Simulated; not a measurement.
# BiS (Pm-3m): a series of runs

Aim: see how the results for BiS move with the level of theory and the settings. Levels: HSEsol, r2SCAN0, r2SCANh. Tasks: relaxation of cell and atoms, single point.

Program: an electronic-structure code. These are calculated values, not measurements. Logs are shortened: lines on timing, memory, paths and dates and some standing lists are left out, and cuts for length are marked.

### 1 The structure

The structure is cubic, space group Pm-3m (No. 221). Conventional cell: a = 4.003 Å, b = 4.003 Å, c = 4.003 Å, α = 90.00°, β = 90.00°, γ = 90.00°. Bi (site symmetry m-3m) is surrounded by 8 S at 3.47 Å. S (site symmetry m-3m) is surrounded by 8 Bi at 3.47 Å.

The cell was built by a generator and needn't be a form met in nature.

### 2 Relaxation of cell and atoms, HSEsol

The input, input:

```
crystal:
  lattice:
    - [4.00294434, 0.0, 0.0]
    - [0.0, 4.00294434, 0.0]
    - [0.0, 0.0, 4.00294434]
  atoms:
    - { symbol: Bi, position: [0.5, 0.5, 0.5] }
    - { symbol: S, position: [0.0, 0.0, 0.0] }
hamiltonian:
  xc:
    exchange: hjs_pbesol
    correlation: pbesol
    exx: { coeff: 0.25, omega: 0.207 }
  pseudopotentials: { kind: paw }
kpoints:
  mp_grid: { grid: [4, 4, 4] }
scf:
  occupations: { method: fermi_dirac, width: 0.05 }
output:
  forces: true
  stress: true
  eigenvalues: true
relax:
  f_tol: 0.01
  max_steps: 40
  cell: { stress_tol: 0.05 }
```

Potentials or basis: built-in PAW.

Log:

```text
GPUs: using 1 of 1 available (devices: 1).
Engine: dft, x86_64-unknown-linux-gnu
Pseudopotentials: kind: paw
Pseudopotential: Bi, paw, valence charge 15, recommended cutoff 420 eV (normal), Bi.paw
Pseudopotential: S, paw, valence charge 6, recommended cutoff 420 eV (normal), S.paw
Functional definition: unnamed
  parameter a_1 = 0.25
  parameter omega_1 = 0.207/angstrom
  exchange = pbe_x(mu = 0.12345679012345678) + (-a_1)*hjs_pbesol_x_sr(omega_1) + a_1*exact_x_sr(omega_1)
  correlation = pbe_c(beta = 0.046)
device memory: the entry about to start is reckoned to put 0.5 GiB on a device that reports 60.2 GiB free (of which the cap on the GPU budget leaves the run 18.0 GiB)
GPU FFT provider: cuFFT
GPU libraries: cuBLAS 13.8.2, cuFFT 12.4.0, cuSOLVER 12.3.4
Crystal: 2 atoms, lattice volume = 64.141 Å³
Basis set: ecut = 420 eV, 1237 PW (Γ), exchange–correlation on 54×54×54 points (8 copies of the dense FFT grid, shifted against one another)
Bands: 15, of which v1, the nominal top of the filled ones, is band 11 counted from 1 (10 counted from 0)
Symmetry: 48 space group operations
Space group: Pm-3m (ITA 221), of the structure as read, at distance tolerance 4.0e-5 Å
k-points: 10 of 64
Non-local potential: Bi, projectors of the file, l = 0: 2, l = 1: 2, l = 2: 2, l = 3: 2
Non-local potential: S, projectors of the file, l = 0: 2, l = 1: 2, l = 2: 2
PAW form: soft (Blöchl's): semilocal exchange-correlation on the pseudo side does not see the compensation charge
PAW frozen core: Bi, regenerated for the run's functional, and the local potential with it (the file was generated under x = pbe(κ = 0.804, μ = 0.2195149727645171), c = pbe(β = 0.06672455060314922))
PAW frozen core: S, regenerated for the run's functional, and the local potential with it (the file was generated under x = pbe(κ = 0.804, μ = 0.2195149727645171), c = pbe(β = 0.06672455060314922))
PAW one-centre angular grid: Bi, 590 points (default); XC on 64 Gauss nodes
PAW one-centre angular grid: S, 110 points (default); XC on 64 Gauss nodes
Initial density: superposition of atomic densities (neutral atoms: chi_scale 0, normalization atom), corrected by the library's trained network
Initial wavefunctions: pseudopotential atomic-orbital guess
GPU buffer pool allocated for 19683 grid points (all kernels)
GPU transforms: local potential and band sums: pruned to the plane-wave sphere, on 27×27×27
Functional: x = pbesol(κ = 0.804, μ = 0.12345679012345678), c = pbesol(β = 0.046), warm-up for x = hjs_pbesol + 0.25 (exact − hjs_pbesol) at short range (ω = 0.207 Å⁻¹), c = pbesol(β = 0.046)
SCF iter   1: F=—  HF=-13125.946823 eV  |F-HF|=—  |Δ(HF+E_count)|=         —  Δρ=8.72e-3  dr2=1.27e-1  ethr=1.77e-3  ⟨swp⟩=11.2  Hψ=695  notcnv=0
preconditioner: auto → none  [insulator: Δε(μ)=0.407 eV  Ē_g=9.292 eV  σ=0.050 eV  W_gap=0.70  n_scr=18 (ndim 8)  ℏωp=15.4 eV  f_vac=0.000  D(μ)=1.81/eV (n_scr^D=18)]
SCF iter   2: F=—  HF=-13125.925673 eV  |F-HF|=—  |Δ(HF+E_count)|=   2.12e-2  Δρ=3.66e-3  dr2=2.25e-2  ethr=6.07e-4  ⟨swp⟩=2.7  Hψ=308  notcnv=0  defer=2
iter 3 solved again at ethr=1.01e-6 eV; its pass at ethr=1.07e-4 eV (dr2=2.12e-4 eV) is discarded
[... 365 lines left out ...]
hybrid outer 2: dexx = +1.564e-10 eV, tail = 2.19e-11 eV, Δε = 9.77e-5 eV (about 4.17e-6 eV left of the loop's levels)
relax step   7: F+E_penalty+E_count = -13175.76655058 eV  Δ(F+E_penalty+E_count) = +2.393e-3 eV  max|allowed force component| = 3.231e-25 eV/Å  Δτ_max = 0.0000 Å  P = -0.012 GPa  Ω = 43.142 Å³  stress off target by 1.16e-2 GPa  SCF on the basis re-selected at this cell (its energy is not comparable with the rows above)  (10 SCF iters)
basis re-selected at this cell: Δ(F+E_penalty+E_count) = +2.393e-3 eV, ΔP = -0.012 GPa vs the last step (what re-selecting the basis moved, of the pressure what is left beyond the Pulay correction that the steps carried, after the strain that the cell walked since its last selection, with what the two solves' SCF thresholds leave and, on support functions, any second-order correction that the steps lacked; it is no measure of the basis error at this ecutwfc). The dense FFT grid was sized anew with the basis: this SCF ran on 24×24×24 points, the steps before it on 27×27×27, so part of this shift can come from that change (see relax.cell in the input reference). This SCF's stress stands 1.16e-2 GPa from its target on what of the cell is left free (relax.cell.stress_tol is 5.00e-2 GPa) and its largest allowed force component is 3.23e-25 eV/Å (relax.f_tol is 1.00e-2 eV/Å): within both
hybrid SCF converged: 2 outer / 10 inner (+0 warm-up), last move |dexx| = 1.56e-10 eV, tail = 2.19e-11 eV
Stability not checked: this state was not tested for a lower state beside it, because the functional holds exact exchange (a hybrid, or Hartree-Fock), whose exchange loop this test does not read (fock_operator; see scf.lower_state_search)
Free energy (F): -13175.766551 eV
Frozen-core exchange: fock
Harris-Foulkes:  -13175.766551 eV  (|F-HF|=1.82e-12)
Internal energy: -13175.749366 eV  (E = F + TS)
E sigma→0 (E₀):  -13175.757959 eV
Entropy (-TS):   -0.017184 eV (-8.592 meV/atom)
Fermi energy:    12.262352 eV
--- Per-component energies (eV) ---
  E_band       = -81.057830
  E_kinetic    = 407.424713
  E_local      = -1417.700901  (includes V_loc(G=0)·N_el)
  E_nonlocal   = 594.179285
  E_hartree    = 446.883092
  E_xc         = -199.333233
  E_vxc        = -186.585523  (∫ρ·V_xc dr)
  E_exx        = -45.991807  (= α·E_x^exact, valence–valence)
  E_paw        = -11144.874262  (= ΣΔE_a)
  E_vpaw       = -280.157480  (= ΣTr[D̂ρ^β])
  E_aug_tail   = -0.000447  (compensation charges beyond the density's cutoff)
  E_ewald      = -1816.519821
  E_core_change = 0.184016  (= ΣΔE_core)
  E_smearing   = -0.017184  (= −TS)
  E_closure    = 0.000000  (closes the sum)
  Σ components = -13175.766551   (vs F -13175.766551, Δ=1.82e-12)
--- Forces (eV/Å), atoms counted from 1 ---
  atom   1  Bi    -0.00000000    -0.00000000     0.00000000
  atom   2  S     -0.00000000    -0.00000000     0.00000000
  max |Σ_I F_I| component: 1.01e-24 eV/Å
--- Stress (GPa, compression-positive) ---
       -0.011574      -0.000000      -0.000000
       -0.000000      -0.011574      -0.000000
       -0.000000      -0.000000      -0.011574
  P = ⅓ Tr σ = -0.0116 GPa (-0.116 kbar)
--- Band table (eV; the first three rows and the last of 10) ---
  k-point 0: bands = ["-13.5506", "-13.5506", "-13.3824", "-13.3824", "-13.3824", "-5.3049", "2.3718", "8.3507", "8.3507", "8.3507", "16.3371", "16.3371", "17.8635", "17.8635", "17.8635"]
  k-point 1: bands = ["-13.5472", "-13.4807", "-13.4068", "-13.4068", "-13.3803", "-4.5705", "0.8385", "8.5203", "9.0227", "9.0227", "14.1749", "16.1312", "16.1312", "16.9119", "20.2270"]
  k-point 2: bands = ["-13.5439", "-13.4310", "-13.4310", "-13.4104", "-13.3782", "-3.0552", "-1.4254", "10.0249", "10.0249", "10.2976", "10.6511", "14.2753", "14.2753", "17.9840", "20.3173"]
  k-point 9: bands = ["-13.4847", "-13.4847", "-13.4847", "-13.3238", "-13.3238", "-1.5064", "2.0596", "7.4456", "7.4456", "7.4456", "8.9613", "8.9613", "8.9613", "26.6594", "26.6594"]
--- Relaxed structure (6 steps of the walk, 6 accepted, 1 SCFs on fresh bases) ---
  F+E_penalty+E_count = -13175.76655058 eV   max|allowed force component| = 3.231e-25 eV/Å   (the final SCF, on the basis selected at the relaxed cell)
  cell:  # Å, volume = 43.1422 Å³
    - [3.507256849194503, -2.567906592516315e-34, 1.396299209680746e-33]
    - [7.7037197775489426e-34, 3.507256849194503, 0.0]
    - [-3.22593265684862e-33, -2.5679065925163143e-34, 3.507256849194503]
  atoms:
    - { symbol: Bi, position: [0.5, 0.5, 0.5] }
    - { symbol: S, position: [1.2689926468419149e-45, -1.2028208368174544e-35, 8.018805579021268e-36] }
```

Wall time 49 s (1 × NVIDIA H100 80GB HBM3 with 2 threads of AMD EPYC 7R13 (Zen 3), shared host); peak memory 1.8 GiB.

Results:

- Free energy: -13175.7666 eV
- Relaxed volume: 21.57 Å³/atom
- Relaxed cell: a = 3.507 Å, b = 3.507 Å, c = 3.507 Å, α = 90.00°, β = 90.00°, γ = 90.00°
- Space group after relaxing (to 0.05 Å): Pm-3m (No. 221)
- Energy gained by relaxing: 671.9 meV/atom
- Ionic steps: 7
- Pressure after relaxing: 0.0 GPa
- Band gap on the k mesh: none (metal or under the smearing width)

Step by step:
| step | energy change (eV) | largest force (eV/Å) | volume (Å³) |
| --- | --- | --- | --- |
| 1 | 0.0000 | 0.0000 | 64.14 |
| 2 | -0.7720 | 0.0000 | 55.21 |
| 3 | -1.2642 | 0.0000 | 47.15 |
| 4 | -1.3310 | 0.0000 | 41.64 |
| 5 | -1.3460 | 0.0000 | 43.31 |
| 6 | -1.3462 | 0.0000 | 43.14 |
| 7 | -1.3438 | 0.0000 | 43.14 |

Final structure:
```cif
data_structure
_symmetry_space_group_name_H-M 'P 1'
_symmetry_Int_Tables_number 1
_cell_length_a 3.5073
_cell_length_b 3.5073
_cell_length_c 3.5073
_cell_angle_alpha 90.000
_cell_angle_beta 90.000
_cell_angle_gamma 90.000
_cell_volume 43.14
loop_
_atom_site_label
_atom_site_type_symbol
_atom_site_fract_x
_atom_site_fract_y
_atom_site_fract_z
_atom_site_occupancy
Bi1 Bi 0.50000 0.50000 0.50000 1
S1 S 0.00000 0.00000 0.00000 1
```

Caveat: the k mesh is coarse (spacing up to 0.39 Å⁻¹), so the values aren't converged, least of all with exact exchange; the volume moved by over 15 %; the plane-wave basis is chosen anew once the cell has moved, so the energies of steps on either side of that aren't comparable; spin-orbit coupling is left out, which moves the levels of the heavy elements; the PAW data sets come from PBE, with cores solved anew for the run's functional, which leaves a small shift of forces and pressure.

### 3 Single point, r2SCAN0

input, as its differences from that of step 2:

```diff
@@ -9,6 +9,3 @@
 hamiltonian:
-  xc:
-    exchange: hjs_pbesol
-    correlation: pbesol
-    exx: { coeff: 0.25, omega: 0.207 }
+  xc: r2scan0
   pseudopotentials: { kind: paw }
@@ -22,5 +19 @@
   eigenvalues: true
-relax:
-  f_tol: 0.01
-  max_steps: 40
-  cell: { stress_tol: 0.05 }
```

Potentials or basis: built-in PAW.

It took 10 s on 1 × NVIDIA H100 80GB HBM3 with 2 threads of AMD EPYC 7R13 (Zen 3), shared host; peak memory 2 GiB.

Results (log left out):

| Quantity | Value |
| --- | --- |
| Free energy | -13312.6001 eV |
| Pressure | -13.8 GPa |
| Band gap on the k mesh | none (metal or under the smearing width) |

Levels at points of the mesh, in eV from the Fermi level:
| k point | band 7 | band 8 | band 9 | band 10 | band 11 | band 12 | band 13 | band 14 |
| --- | --- | --- | --- | --- | --- | --- | --- | --- |
| (0.00, 0.00, 0.00) | -11.47 | -3.02 | -3.02 | -3.02 | 3.64 | 3.64 | 3.64 | 5.73 |
| (0.00, 0.00, -0.50) | -12.77 | -2.49 | -1.95 | -1.95 | -1.71 | 1.87 | 1.87 | 7.74 |
| (0.00, -0.50, -0.50) | -12.05 | -5.36 | -5.36 | -1.74 | 2.43 | 2.43 | 2.74 | 6.92 |
| (-0.50, -0.50, -0.50) | -11.49 | -3.36 | -3.36 | -3.36 | -1.98 | -1.98 | -1.98 | 11.86 |

Caveat: the k mesh is coarse (spacing up to 0.39 Å⁻¹), so the values aren't converged, least of all with exact exchange; spin-orbit coupling is left out, which moves the levels of the heavy elements; the PAW data sets come from PBE, with cores solved anew for the run's functional, which leaves a small shift of forces and pressure; the thresholds are loose for stress.

### 4 Single point, r2SCANh

input, as its differences from that of step 3:

```diff
@@ -9,3 +9,3 @@
 hamiltonian:
-  xc: r2scan0
+  xc: r2scanh
   pseudopotentials: { kind: paw }
@@ -19 +19,5 @@
   eigenvalues: true
+  write_density: true
+  write_potential: true
+  elf: true
+  volumetric_format: npy
```

Wall time 10 s (1 × NVIDIA H100 80GB HBM3 with 2 threads of AMD EPYC 7R13 (Zen 3), shared host); peak memory 2 GiB.

Results (log left out):

```
Free energy            : -13314.5354 eV
Pressure               : -12.8 GPa
Band gap on the k mesh : none (metal or under the smearing width)
```

Levels at points of the mesh, in eV from the Fermi level:
| k point | band 8 | band 9 | band 10 | band 11 | band 12 | band 13 |
| --- | --- | --- | --- | --- | --- | --- |
| (0.00, 0.00, 0.00) | -2.52 | -2.52 | -2.52 | 3.16 | 3.16 | 3.16 |
| (0.00, 0.00, -0.50) | -2.10 | -1.54 | -1.54 | -1.52 | 1.55 | 1.55 |
| (0.00, -0.50, -0.50) | -4.71 | -4.71 | -1.35 | 2.01 | 2.01 | 2.39 |
| (-0.50, -0.50, -0.50) | -2.89 | -2.89 | -2.89 | -1.72 | -1.72 | -1.72 |

Caveat: the k mesh is coarse (spacing up to 0.39 Å⁻¹), so the values aren't converged, least of all with exact exchange; spin-orbit coupling is left out, which moves the levels of the heavy elements; the PAW data sets come from PBE, with cores solved anew for the run's functional, which leaves a small shift of forces and pressure; the thresholds are loose for stress.

### 5 Summary

```csv
task,level,cell,cutoff (eV),gap on the mesh (eV),pressure (GPa)
relaxation of cell and atoms,HSEsol,relaxed,420,none,0.0
single point,r2SCAN0,as given,500,none,-13.8
single point,r2SCANh,as given,500,none,-12.8
```

Alike in all rows: potentials or basis built-in PAW; no spin polarisation; k mesh 4 × 4 × 4; smearing fermi-dirac 0.05 eV; the mesh is coarse, so values aren't converged.

Caveats: all runs use coarse meshes; spin-orbit coupling is left out, which moves the levels of the heavy elements; the PAW data sets come from PBE, with cores solved anew for the run's functional, which leaves a small shift of forces and pressure; the thresholds are loose for stress (some runs); the volume moved by over 15 % (some runs); the plane-wave basis is chosen anew once the cell has moved, so the energies of steps on either side of that aren't comparable (some runs).

Total energies depend on the potentials used, so only differences within one code and one set of settings carry meaning.
